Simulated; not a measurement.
# TaBeSe: one candidate structure

Aim: relax TaBeSe from this start, TbTiSi type (P4/nmm, No. 129), and see where it ends.

Computed with an electronic-structure code (DFT PBE, scalar-relativistic, plane waves, PAW, unless a step's input says otherwise).

3 further runs of the same task are left out: 3 set aside as unsound or not needed. Runs told in other sessions of the task aren't counted.

**1. The structure to begin with**

Symmetry: P4/nmm, No. 129, tetragonal system. The conventional cell has a = 3.851 Å, b = 3.851 Å, c = 7.249 Å, α = 90.00°, β = 90.00°, γ = 90.00°. Around Ta (site symmetry -4m2) lie 4 Se at 2.56 Å and 4 Ta at 2.72 Å. Around Be (site symmetry 4mm) lie 5 Se at 2.85 to 3.04 Å and 4 Ta at 3.17 Å. Se (site symmetry 4mm) has 4 Ta at 2.56 Å and 5 Be at 2.85 to 3.04 Å in its first shell of neighbours.

Coordinates:

```xyz
6
Lattice="3.8515 0.0000 0.0000 0.0000 3.8515 0.0000 0.0000 0.0000 7.2489" Properties=species:S:1:pos:R:3 pbc="T T T"
Ta    0.0000    0.0000    0.0000
Ta    1.9257    1.9257    0.0000
Be    1.9257    0.0000    4.7256
Be    0.0000    1.9257    2.5233
Se    1.9257    0.0000    1.6846
Se    0.0000    1.9257    5.5643
```

This is candidate A: TbTiSi type (P4/nmm, No. 129).

**2. Probe: one point at the start (candidate A)**

input.yaml

```yaml
crystal:
  lattice:
    - [3.8514778903, 0.0, 0.0]
    - [0.0, 3.8514778903, 0.0]
    - [0.0, 0.0, 7.2488948682]
  atoms:
    - { symbol: Ta, position: [0.0, 0.0, 0.0] }
    - { symbol: Ta, position: [0.5, 0.5, 0.0] }
    - { symbol: Be, position: [0.5, 0.0, 0.6519] }
    - { symbol: Be, position: [0.0, 0.5, 0.3481] }
    - { symbol: Se, position: [0.5, 0.0, 0.2324] }
    - { symbol: Se, position: [0.0, 0.5, 0.7676] }
basis:
  ecutwfc: 420
kpoints:
  mp_grid: { grid: [6, 6, 4] }
hamiltonian:
  xc: pbe
scf:
  occupations: { method: gaussian, width: 0.1 }
  lower_state_search: "off"
output:
  forces: true
  stress: true
  eigenvalues: true
```

The run is started by

```
$ dft run input.yaml --threads 1 --pin off --max-ram 2560MiB --backend cpu --events-out ev --progress --plain --runs-dir out
```

Standard output, cut to the lines that bear on the results:

```text
[...]
SCF converged after 8 iterations
Free energy (F): -30984.054783 eV
[...]
E sigma→0 (E₀):  -30984.048390 eV
Entropy (-TS):   -0.012786 eV (-2.131 meV/atom)
Fermi energy:    12.507150 eV
[...]
--- Forces (eV/Å), atoms counted from 1 ---
  atom   1  Ta     0.00000000     0.00000000     0.00000000
  atom   2  Ta    -0.00000000     0.00000000    -0.00000000
  atom   3  Be     0.00000000     0.00000000     0.39864881
  atom   4  Be     0.00000000     0.00000000    -0.39864881
  atom   5  Se     0.00000000     0.00000000     3.11776246
  atom   6  Se     0.00000000     0.00000000    -3.11776246
[...]
--- Stress (GPa, compression-positive) ---
       13.725150       0.000000       0.000000
        0.000000      13.725150       0.000000
        0.000000       0.000000       7.578880
  P = ⅓ Tr σ = 11.6764 GPa (116.764 kbar)
--- Band table (eV; the first three rows and the last of 30) ---
[...]
```

Run time: 7 s. Hardware: 1 thread of Arm Neoverse V2, shared host; peak memory 0.41 GiB.

Read-out: pressure 11.7 GPa, largest force 3.12 eV/Å, gap on this mesh none (metal). Stress or forces are large, so a loose relaxation on a coarse mesh comes first.

**3. Coarse relaxation (candidate A)**

Edit input.yaml of step 2 so:

```diff
@@ -15,3 +15,3 @@
 kpoints:
-  mp_grid: { grid: [6, 6, 4] }
+  mp_grid: { grid: [4, 4, 4] }
 hamiltonian:
@@ -25 +25,6 @@
   eigenvalues: true
+relax:
+  adjacent_minimum: "off"
+  f_tol: 0.04
+  max_steps: 70
+  cell: { stress_tol: 0.4 }
```

The run is started by

```
$ dft run input.yaml --threads 1 --pin off --max-ram 2560MiB --backend cpu --events-out ev --progress --plain --runs-dir out
```

Standard output:

```text
Warning: RAYON_NUM_THREADS=1 ignored (pool sized by the plan → 1); use --threads N
Engine: dft, aarch64-unknown-linux-gnu
Pseudopotentials: kind: paw
Pseudopotential: Ta, paw, valence charge 13, recommended cutoff 420 eV (normal), Ta.paw
Pseudopotential: Be, paw, valence charge 2, recommended cutoff 420 eV (normal), Be.paw
Pseudopotential: Se, paw, valence charge 16, recommended cutoff 420 eV (normal), Se.paw
Functional definition: PBE
  parameter kappa = 0.804
  parameter beta = 0.06672455060314922
  exchange = pbe_x(kappa = kappa, mu = beta*pi^2/3)
  correlation = pbe_c(beta = beta)
Crystal: 6 atoms, lattice volume = 107.529 Å³
Basis set: ecut = 420 eV, 2121 PW (Γ), exchange–correlation on 54×54×100 points (8 copies of the dense FFT grid, shifted against one another)
Bands: 38, of which v1, the nominal top of the filled ones, is band 31 counted from 1 (30 counted from 0)
Symmetry: 16 space group operations
Space group: P4/nmm (ITA 129), of the structure as read, at distance tolerance 4.8e-5 Å
k-points: 18 of 64
Non-local potential: Ta, projectors of the file, l = 0: 3, l = 1: 2, l = 2: 2, l = 3: 1
Non-local potential: Be, projectors of the file, l = 0: 2, l = 1: 2, l = 2: 1
Non-local potential: Se, projectors of the file, l = 0: 2, l = 1: 2, l = 2: 3, l = 3: 1
PAW form: soft (Blöchl's): semilocal exchange-correlation on the pseudo side does not see the compensation charge
PAW one-centre angular grid: Ta, 590 points (default); XC on 64 Gauss nodes
PAW one-centre angular grid: Be, 110 points (default); XC on 64 Gauss nodes
PAW one-centre angular grid: Se, 590 points (default); XC on 64 Gauss nodes
Initial density: superposition of atomic densities (neutral atoms: chi_scale 0, normalization atom), corrected by the library's trained network
Initial wavefunctions: pseudopotential atomic-orbital guess
Functional: x = pbe(κ = 0.804, μ = 0.2195149727645171), c = pbe(β = 0.06672455060314922)
SCF iter   1: F=—  HF=-30984.092220 eV  |F-HF|=—  |Δ(HF+E_count)|=         —  Δρ=8.05e-3  dr2=4.00e-1  ethr=1.77e-3  ⟨swp⟩=5.9  Hψ=2785  notcnv=0
preconditioner: auto → Resta (q_TF=auto, 2.489 Å⁻¹)  ε∞=7.2  [insulator: Δε(μ)=0.130 eV  Ē_g=7.357 eV  σ=0.100 eV  W_gap=0.57  n_scr=36 (ndim 8)  ℏωp=18.3 eV  f_vac=0.000  D(μ)=4.23/eV (n_scr^D=38)  ε∞_Penn≈7.2]
SCF iter   2: F=—  HF=-30984.054382 eV  |F-HF|=—  |Δ(HF+E_count)|=   3.78e-2  Δρ=3.54e-3  dr2=4.59e-2  ethr=6.45e-4  ⟨swp⟩=1.1  Hψ=831  notcnv=0  defer=1
SCF iter   3: F=—  HF=-30984.048539 eV  |F-HF|=—  |Δ(HF+E_count)|=   5.84e-3  Δρ=1.16e-3  dr2=2.25e-3  ethr=7.41e-5  ⟨swp⟩=1.8  Hψ=691  notcnv=0  defer=1
SCF iter   4: F=—  HF=-30984.048306 eV  |F-HF|=—  |Δ(HF+E_count)|=   2.34e-4  Δρ=2.41e-4  dr2=1.04e-4  ethr=3.63e-6  ⟨swp⟩=2.0  Hψ=1171  notcnv=0  defer=1
SCF iter   5: F=—  HF=-30984.048205 eV  |F-HF|=—  |Δ(HF+E_count)|=   1.00e-4  Δρ=1.40e-4  dr2=1.97e-5  ethr=1.67e-7  ⟨swp⟩=2.0  Hψ=1171  notcnv=0  defer=1
SCF iter   6: F=—  HF=-30984.048227 eV  |F-HF|=—  |Δ(HF+E_count)|=   2.18e-5  Δρ=3.26e-5  dr2=2.15e-6  ethr=3.18e-8  ⟨swp⟩=2.2  Hψ=927  notcnv=0  defer=5
SCF iter   7: F=-30984.048227 eV  HF=-30984.048227 eV  |F-HF|=9.68e-9  |Δ(HF+E_count)|=   7.09e-8  Δρ=7.68e-6  dr2=8.88e-8  ethr=1.61e-10  ⟨swp⟩=8.2  Hψ=3399  notcnv=0
SCF 1 converged in 7 iterations: F = -30984.048227 eV  dr2 = 8.88e-8
relax step   1: F+E_penalty+E_count = -30984.04822709 eV  Δ(F+E_penalty+E_count) = +0.000e0 eV  max|allowed force component| = 3.023e0 eV/Å  Δτ_max = 0.0000 Å  P = +11.708 GPa  Ω = 107.529 Å³  (7 SCF iters, dr2 threshold 1.00e-7 eV, accepted)
Crystal: 6 atoms, lattice volume = 113.316 Å³
Basis set: ecut = 420 eV, 2199 PW (Γ), exchange–correlation on 54×54×100 points (8 copies of the dense FFT grid, shifted against one another)
Initial density: handed on by an earlier stage of this run
Initial wavefunctions: those handed on with the density
iter 1 solved again at ethr=8.90e-4 eV; its pass at ethr=3.10e-3 eV (dr2=5.52e-1 eV) is discarded
SCF iter   1: F=—  HF=-30985.403434 eV  |F-HF|=—  |Δ(HF+E_count)|=         —  Δρ=1.74e-2  dr2=5.47e-1  ethr=8.90e-4  ⟨swp⟩=1.0  Hψ=3993  notcnv=0
preconditioner: auto → Kerker (q_TF=auto, 2.467 Å⁻¹)  [metal: Δε(μ)=0.069 eV  Ē_g=7.029 eV  σ=0.100 eV  W_gap=0.37  n_scr=36 (ndim 8)  ℏωp=17.8 eV  f_vac=0.000  D(μ)=5.36/eV (n_scr^D=46)]
SCF iter   2: F=—  HF=-30985.312658 eV  |F-HF|=—  |Δ(HF+E_count)|=   9.08e-2  Δρ=9.60e-3  dr2=2.14e-1  ethr=8.83e-4  ⟨swp⟩=1.9  Hψ=781  notcnv=0
SCF iter   3: F=—  HF=-30985.266476 eV  |F-HF|=—  |Δ(HF+E_count)|=   4.62e-2  Δρ=2.04e-3  dr2=1.21e-2  ethr=3.46e-4  ⟨swp⟩=2.7  Hψ=1169  notcnv=0
SCF iter   4: F=—  HF=-30985.263941 eV  |F-HF|=—  |Δ(HF+E_count)|=   2.54e-3  Δρ=1.15e-3  dr2=3.30e-3  ethr=1.95e-5  ⟨swp⟩=2.0  Hψ=1170  notcnv=0
SCF iter   5: F=—  HF=-30985.263027 eV  |F-HF|=—  |Δ(HF+E_count)|=   9.14e-4  Δρ=3.78e-4  dr2=3.64e-4  ethr=5.33e-6  ⟨swp⟩=2.0  Hψ=1192  notcnv=0
SCF iter   6: F=—  HF=-30985.263088 eV  |F-HF|=—  |Δ(HF+E_count)|=   6.11e-5  Δρ=1.26e-4  dr2=2.54e-5  ethr=5.88e-7  ⟨swp⟩=2.2  Hψ=1003  notcnv=0
SCF iter   7: F=—  HF=-30985.263088 eV  |F-HF|=—  |Δ(HF+E_count)|=   3.26e-7  Δρ=3.55e-5  dr2=1.94e-6  ethr=4.10e-8  ⟨swp⟩=2.0  Hψ=1169  notcnv=0
SCF iter   8: F=-30985.263089 eV  HF=-30985.263089 eV  |F-HF|=4.28e-8  |Δ(HF+E_count)|=   8.20e-7  Δρ=1.01e-5  dr2=1.10e-7  ethr=9.68e-10  ⟨swp⟩=6.7  Hψ=2987  notcnv=0
SCF 2 converged in 8 iterations: F = -30985.263089 eV  dr2 = 1.10e-7
relax step   2: F+E_penalty+E_count = -30985.26308932 eV  Δ(F+E_penalty+E_count) = -1.215e0 eV  max|allowed force component| = 1.039e0 eV/Å  Δτ_max = 0.1946 Å  P = -3.453 GPa  Ω = 113.316 Å³  energy of the carried Pulay correction = -1.207e-3 eV  (8 SCF iters, dr2 threshold 6.00e-7 eV, accepted)
Crystal: 6 atoms, lattice volume = 108.845 Å³
Basis set: ecut = 420 eV, 2119 PW (Γ), exchange–correlation on 54×54×100 points (8 copies of the dense FFT grid, shifted against one another)
iter 1 solved again at ethr=2.85e-3 eV; its pass at ethr=3.10e-3 eV (dr2=1.77e0 eV) is discarded
SCF iter   1: F=—  HF=-30986.556342 eV  |F-HF|=—  |Δ(HF+E_count)|=         —  Δρ=1.87e-2  dr2=1.76e0  ethr=2.85e-3  ⟨swp⟩=1.2  Hψ=3945  notcnv=0
preconditioner: auto → Resta (q_TF=auto, 2.484 Å⁻¹)  ε∞=7.6  [insulator: Δε(μ)=0.262 eV  Ē_g=7.049 eV  σ=0.100 eV  W_gap=0.52  n_scr=36 (ndim 8)  ℏωp=18.1 eV  f_vac=0.000  D(μ)=6.28/eV (n_scr^D=58)  ε∞_Penn≈7.6]
SCF iter   2: F=—  HF=-30986.312248 eV  |F-HF|=—  |Δ(HF+E_count)|=   2.44e-1  Δρ=8.34e-3  dr2=3.21e-1  ethr=2.84e-3  ⟨swp⟩=2.6  Hψ=895  notcnv=0
SCF iter   3: F=—  HF=-30986.254008 eV  |F-HF|=—  |Δ(HF+E_count)|=   5.82e-2  Δρ=2.16e-3  dr2=9.30e-3  ethr=5.18e-4  ⟨swp⟩=2.8  Hψ=1471  notcnv=0  defer=14
SCF iter   4: F=—  HF=-30986.249537 eV  |F-HF|=—  |Δ(HF+E_count)|=   4.47e-3  Δρ=1.25e-3  dr2=2.64e-3  ethr=1.50e-5  ⟨swp⟩=2.0  Hψ=1213  notcnv=0  defer=14
SCF iter   5: F=—  HF=-30986.249328 eV  |F-HF|=—  |Δ(HF+E_count)|=   2.10e-4  Δρ=3.27e-4  dr2=1.99e-4  ethr=4.26e-6  ⟨swp⟩=2.1  Hψ=901  notcnv=0  defer=14
SCF iter   6: F=—  HF=-30986.249383 eV  |F-HF|=—  |Δ(HF+E_count)|=   5.51e-5  Δρ=1.05e-4  dr2=1.80e-5  ethr=3.21e-7  ⟨swp⟩=2.0  Hψ=1191  notcnv=0  defer=14
SCF iter   7: F=-30986.249394 eV  HF=-30986.249394 eV  |F-HF|=6.22e-8  |Δ(HF+E_count)|=   1.13e-5  Δρ=1.99e-5  dr2=4.81e-7  ethr=9.68e-10  ⟨swp⟩=8.8  Hψ=3952  notcnv=0
SCF 3 converged in 7 iterations: F = -30986.249394 eV  dr2 = 4.81e-7
relax step   3: F+E_penalty+E_count = -30986.24939418 eV  Δ(F+E_penalty+E_count) = -9.863e-1 eV  max|allowed force component| = 9.790e-1 eV/Å  Δτ_max = 0.1953 Å  P = -4.291 GPa  Ω = 108.845 Å³  energy of the carried Pulay correction = -2.802e-4 eV  (7 SCF iters, dr2 threshold 6.00e-7 eV, accepted)
[... from here on, the SCF cycles and remarks between the steps are left out ...]
relax step   4: F+E_penalty+E_count = -30987.00104695 eV  Δ(F+E_penalty+E_count) = -7.517e-1 eV  max|allowed force component| = 5.808e-1 eV/Å  Δτ_max = 0.1461 Å  P = -2.343 GPa  Ω = 102.895 Å³  energy of the carried Pulay correction = +1.015e-3 eV  (8 SCF iters, dr2 threshold 6.00e-7 eV, accepted)
relax step   5: F+E_penalty+E_count = -30987.39731006 eV  Δ(F+E_penalty+E_count) = -3.963e-1 eV  max|allowed force component| = 2.273e-1 eV/Å  Δτ_max = 0.1063 Å  P = -0.135 GPa  Ω = 98.043 Å³  energy of the carried Pulay correction = +2.126e-3 eV  (8 SCF iters, dr2 threshold 6.00e-7 eV, accepted)
relax step   6: F+E_penalty+E_count = -30987.60155583 eV  Δ(F+E_penalty+E_count) = -2.042e-1 eV  max|allowed force component| = 3.061e-1 eV/Å  Δτ_max = 0.0201 Å  P = +0.303 GPa  Ω = 97.084 Å³  energy of the carried Pulay correction = +2.352e-3 eV  (7 SCF iters, dr2 threshold 6.00e-7 eV, accepted)
relax step   7: F+E_penalty+E_count = -30987.55402961 eV  Δ(F+E_penalty+E_count) = +4.753e-2 eV  max|allowed force component| = 7.033e-1 eV/Å  Δτ_max = 0.0714 Å  P = +3.307 GPa  Ω = 94.037 Å³  energy of the carried Pulay correction = +3.084e-3 eV  (7 SCF iters, dr2 threshold 6.00e-7 eV, rejected (line search))
relax step   8: F+E_penalty+E_count = -30987.62347016 eV  Δ(F+E_penalty+E_count) = -2.191e-2 eV  max|allowed force component| = 1.052e-1 eV/Å  Δτ_max = 0.0285 Å  P = -0.644 GPa  Ω = 97.362 Å³  energy of the carried Pulay correction = +2.286e-3 eV  (8 SCF iters, accepted)
relax step   9: F+E_penalty+E_count = -30987.62552270 eV  Δ(F+E_penalty+E_count) = -2.053e-3 eV  max|allowed force component| = 4.371e-2 eV/Å  Δτ_max = 0.0134 Å  P = +0.237 GPa  Ω = 96.758 Å³  energy of the carried Pulay correction = +2.429e-3 eV  (6 SCF iters, dr2 threshold 6.00e-7 eV, accepted)
relax step  10: F+E_penalty+E_count = -30987.62572051 eV  Δ(F+E_penalty+E_count) = -1.978e-4 eV  max|allowed force component| = 1.142e-3 eV/Å  Δτ_max = 0.0031 Å  P = +0.002 GPa  Ω = 96.900 Å³  energy of the carried Pulay correction = +2.396e-3 eV  (6 SCF iters, dr2 threshold 1.19e-7 eV, accepted)
Basis set: ecut = 420 eV, 1907 PW (Γ), exchange–correlation on 60×60×80 points (8 copies of the dense FFT grid, shifted against one another)
Initial wavefunctions: pseudopotential atomic-orbital guess (no wavefunctions were taken with the density)
iter 1 solved again at ethr=1.61e-7 eV; its pass at ethr=3.10e-3 eV (dr2=1.00e-4 eV) is discarded
SCF iter   1: F=—  HF=-30987.623554 eV  |F-HF|=—  |Δ(HF+E_count)|=         —  Δρ=8.43e-4  dr2=1.73e-5  ethr=1.61e-7  ⟨swp⟩=3.0  Hψ=4348  notcnv=0
preconditioner: auto → Kerker (q_TF=auto, 2.533 Å⁻¹)  [metal: Δε(μ)=0.108 eV  Ē_g=7.394 eV  σ=0.100 eV  W_gap=0.49  n_scr=28 (ndim 8)  ℏωp=19.2 eV  f_vac=0.000  D(μ)=5.21/eV (n_scr^D=48)]
SCF iter   2: F=—  HF=-30987.626171 eV  |F-HF|=—  |Δ(HF+E_count)|=   2.62e-3  Δρ=4.28e-4  dr2=4.36e-6  ethr=2.79e-8  ⟨swp⟩=2.0  Hψ=860  notcnv=0
SCF iter   3: F=—  HF=-30987.627043 eV  |F-HF|=—  |Δ(HF+E_count)|=   8.72e-4  Δρ=1.77e-5  dr2=2.94e-8  ethr=7.04e-9  ⟨swp⟩=2.1  Hψ=853  notcnv=0
SCF iter   4: F=—  HF=-30987.627044 eV  |F-HF|=—  |Δ(HF+E_count)|=   1.31e-6  Δρ=2.41e-6  dr2=5.49e-9  ethr=4.74e-11  ⟨swp⟩=2.0  Hψ=1203  notcnv=0
iter 5 did not close the SCF: its close was put off for the readings that it lacked (scf_convergence_deferred on its scf_iter line)
SCF iter   5: F=-30987.627044 eV  HF=-30987.627044 eV  |F-HF|=4.07e-10  |Δ(HF+E_count)|=   1.25e-9  Δρ=1.16e-6  dr2=2.46e-9  ethr=8.86e-12  ⟨swp⟩=2.1  Hψ=971  notcnv=0
SCF iter   6: F=-30987.627044 eV  HF=-30987.627044 eV  |F-HF|=1.24e-10  |Δ(HF+E_count)|=  2.98e-10  Δρ=3.94e-7  dr2=4.33e-10  ethr=3.97e-12  ⟨swp⟩=2.8  Hψ=2257  notcnv=0
SCF 11 converged in 6 iterations: F = -30987.627044 eV  dr2 = 4.33e-10
relax step  11: F+E_penalty+E_count = -30987.62704441 eV  Δ(F+E_penalty+E_count) = -1.324e-3 eV  max|allowed force component| = 1.232e-3 eV/Å  Δτ_max = 0.0000 Å  P = +0.010 GPa  Ω = 96.900 Å³  stress off target by 2.48e-2 GPa  SCF on the basis re-selected at this cell (its energy is not comparable with the rows above)  (6 SCF iters)
basis re-selected at this cell: Δ(F+E_penalty+E_count) = -1.324e-3 eV, ΔP = +0.008 GPa vs the last step (what re-selecting the basis moved, of the pressure what is left beyond the Pulay correction that the steps carried, after the strain that the cell walked since its last selection, with what the two solves' SCF thresholds leave and, on support functions, any second-order correction that the steps lacked; it is no measure of the basis error at this ecutwfc). The dense FFT grid was sized anew with the basis: this SCF ran on 30×30×40 points, the steps before it on 27×27×50, so part of this shift can come from that change (see relax.cell in the input reference). This SCF's stress stands 2.48e-2 GPa from its target on what of the cell is left free (relax.cell.stress_tol is 4.00e-1 GPa) and its largest allowed force component is 1.23e-3 eV/Å (relax.f_tol is 4.00e-2 eV/Å): within both
SCF converged after 6 iterations
Free energy (F): -30987.627044 eV
Harris-Foulkes:  -30987.627044 eV  (|F-HF|=1.24e-10)
Internal energy: -30987.601020 eV  (E = F + TS)
E sigma→0 (E₀):  -30987.614032 eV
Entropy (-TS):   -0.026024 eV (-4.337 meV/atom)
Fermi energy:    13.868068 eV
--- Per-component energies (eV) ---
  E_band       = -967.187547
  E_kinetic    = 1008.354990
  E_local      = -6225.764526  (includes V_loc(G=0)·N_el)
  E_nonlocal   = -1149.615964
  E_hartree    = 2920.116913
  E_xc         = -683.869055
  E_vxc        = -645.082358  (∫ρ·V_xc dr)
  E_paw        = -20737.440630  (= ΣΔE_a)
  E_vpaw       = 204.686688  (= ΣTr[D̂ρ^β])
  E_aug_tail   = -0.000932  (compensation charges beyond the density's cutoff)
  E_ewald      = -6119.381817
  E_smearing   = -0.026024  (= −TS)
  E_closure    = 0.000000  (closes the sum)
  Σ components = -30987.627044   (vs F -30987.627044, Δ=0.00e0)
--- Forces (eV/Å), atoms counted from 1 ---
  atom   1  Ta     0.00000000     0.00000000     0.00000000
  atom   2  Ta     0.00000000     0.00000000     0.00000000
  atom   3  Be     0.00000000     0.00000000    -0.00123237
  atom   4  Be     0.00000000     0.00000000     0.00123237
  atom   5  Se     0.00000000     0.00000000    -0.00029447
  atom   6  Se     0.00000000     0.00000000     0.00029447
  max |Σ_I F_I| component: 2.17e-19 eV/Å
--- Stress (GPa, compression-positive) ---
        0.024779       0.000000       0.000000
        0.000000       0.024779       0.000000
        0.000000       0.000000      -0.019479
  P = ⅓ Tr σ = 0.0100 GPa (0.100 kbar)
--- Band table (eV; the first three rows and the last of 18) ---
  k-point 0: bands = ["-54.4979", "-54.4168", "-35.5005", "-35.5004", "-35.4960", "-35.4953", "-35.4643", "-35.4643", "-35.4634", "-35.4634", "-35.4495", "-35.4491", "-21.2880", "-21.2880", "-21.1562", "-20.9825", "-20.6816", "-20.6816", "-1.8002", "-0.3697", "5.8812", "8.0367", "8.8713", "8.8713", "8.9814", "8.9814", "9.4294", "10.7447", "10.8627", "12.7838", "13.1185", "14.7272", "14.7272", "15.2289", "15.2289", "17.7465", "18.1413", "18.8396"]
  k-point 1: bands = ["-54.4979", "-54.4168", "-35.5007", "-35.5003", "-35.4960", "-35.4953", "-35.4642", "-35.4642", "-35.4635", "-35.4635", "-35.4495", "-35.4491", "-21.2880", "-21.2880", "-21.1564", "-20.9825", "-20.6816", "-20.6816", "-1.6488", "-0.5740", "6.0490", "7.4630", "8.1989", "8.1989", "9.8127", "9.8807", "9.8807", "10.8682", "11.5112", "12.5551", "13.3928", "14.4448", "14.4448", "15.4887", "15.4887", "17.1839", "17.5402", "17.8954"]
  k-point 2: bands = ["-54.4979", "-54.4168", "-35.5008", "-35.5002", "-35.4960", "-35.4953", "-35.4642", "-35.4642", "-35.4635", "-35.4635", "-35.4495", "-35.4491", "-21.2880", "-21.2880", "-21.1566", "-20.9825", "-20.6816", "-20.6816", "-1.4039", "-0.8704", "6.4488", "6.7614", "7.9391", "7.9391", "10.4000", "10.4000", "10.7407", "10.8737", "11.0022", "13.4057", "13.7749", "14.6795", "14.6795", "14.8361", "14.8361", "15.5921", "16.5615", "17.7945"]
  k-point 17: bands = ["-54.4569", "-54.4569", "-35.5002", "-35.5002", "-35.4957", "-35.4957", "-35.4644", "-35.4644", "-35.4631", "-35.4631", "-35.4493", "-35.4493", "-21.3898", "-21.3898", "-21.0636", "-21.0636", "-20.6175", "-20.6175", "-0.6827", "-0.6827", "7.4603", "7.4603", "7.5943", "7.5943", "8.1441", "8.1441", "9.9826", "9.9826", "11.9738", "11.9738", "14.0918", "14.0918", "16.1271", "16.1271", "16.3955", "16.3955", "16.7798", "16.7798"]
--- Relaxed structure (10 steps of the walk, 9 accepted, 1 SCFs on fresh bases) ---
  F+E_penalty+E_count = -30987.62704441 eV   max|allowed force component| = 1.232e-3 eV/Å   (the final SCF, on the basis selected at the relaxed cell)
  cell:  # Å, volume = 96.9002 Å³
    - [4.118859021450595, -1.004175444048539e-33, 0.0]
    - [-1.004175444048539e-33, 4.118859021450595, 0.0]
    - [0.0, 0.0, 5.711769371515618]
  atoms:
    - { symbol: Ta, position: [1.1003695430365065e-35, 4.238701612525242e-35, 6.381564850064054e-19] }
    - { symbol: Ta, position: [0.49999999999999994, 0.49999999999999994, 6.381564850064057e-19] }
    - { symbol: Be, position: [0.49999999999999994, -5.137228221631976e-35, 0.7097826699205316] }
    - { symbol: Be, position: [3.1904205685673946e-36, 0.49999999999999994, 0.29021733007946815] }
    - { symbol: Se, position: [0.49999999999999994, -3.984770179516815e-35, 0.3182952208262576] }
    - { symbol: Se, position: [-1.5170775356657159e-35, 0.49999999999999994, 0.6817047791737424] }
```

Run time: 51 s. Hardware: 1 thread of Arm Neoverse V2, shared host; peak memory 0.4 GiB.

Relaxation path:

| step | E - E(step 1) (eV/cell) | largest force component (eV/Å) | pressure (GPa) | volume (Å³) |
| --- | --- | --- | --- | --- |
| 1 | 0.0000 | 3.0227 | 11.71 | 107.53 |
| 2 | -1.2149 | 1.0391 | -3.45 | 113.32 |
| 3 | -2.2012 | 0.9790 | -4.29 | 108.85 |
| 4 | -2.9528 | 0.5808 | -2.34 | 102.89 |
| 5 | -3.3491 | 0.2273 | -0.14 | 98.04 |
| 6 | -3.5533 | 0.3061 | 0.30 | 97.08 |
| 7 | -3.5058 | 0.7033 | 3.31 | 94.04 |
| 8 | -3.5752 | 0.1052 | -0.64 | 97.36 |
| 9 | -3.5773 | 0.0437 | 0.24 | 96.76 |
| 10 | -3.5775 | 0.0011 | 0.00 | 96.90 |
| 11 | -3.5788 | 0.0012 | 0.01 | 96.90 |

Step 1 is the start. Step 11 repeats the geometry before it on a plane-wave basis chosen anew for that cell, so its energy need not be comparable with the rows above. Step 7 was tried and not accepted.

|  | before | after | change |
| --- | --- | --- | --- |
| a (Å) | 3.851 | 4.119 | +6.9 % |
| b (Å) | 3.851 | 4.119 | +6.9 % |
| c (Å) | 7.249 | 5.712 | -21.2 % |
| volume (Å³/atom) | 17.92 | 16.15 | -9.9 % |
| shortest distance (Å) | 2.559 | 2.236 | -12.6 % |
| space group (0.01 Å) | P4/nmm | P4/nmm | same |

Forces and stress were held to the start's 16 operations: a distortion of lower symmetry was not tested.

(Continued in part 2 of 2.)
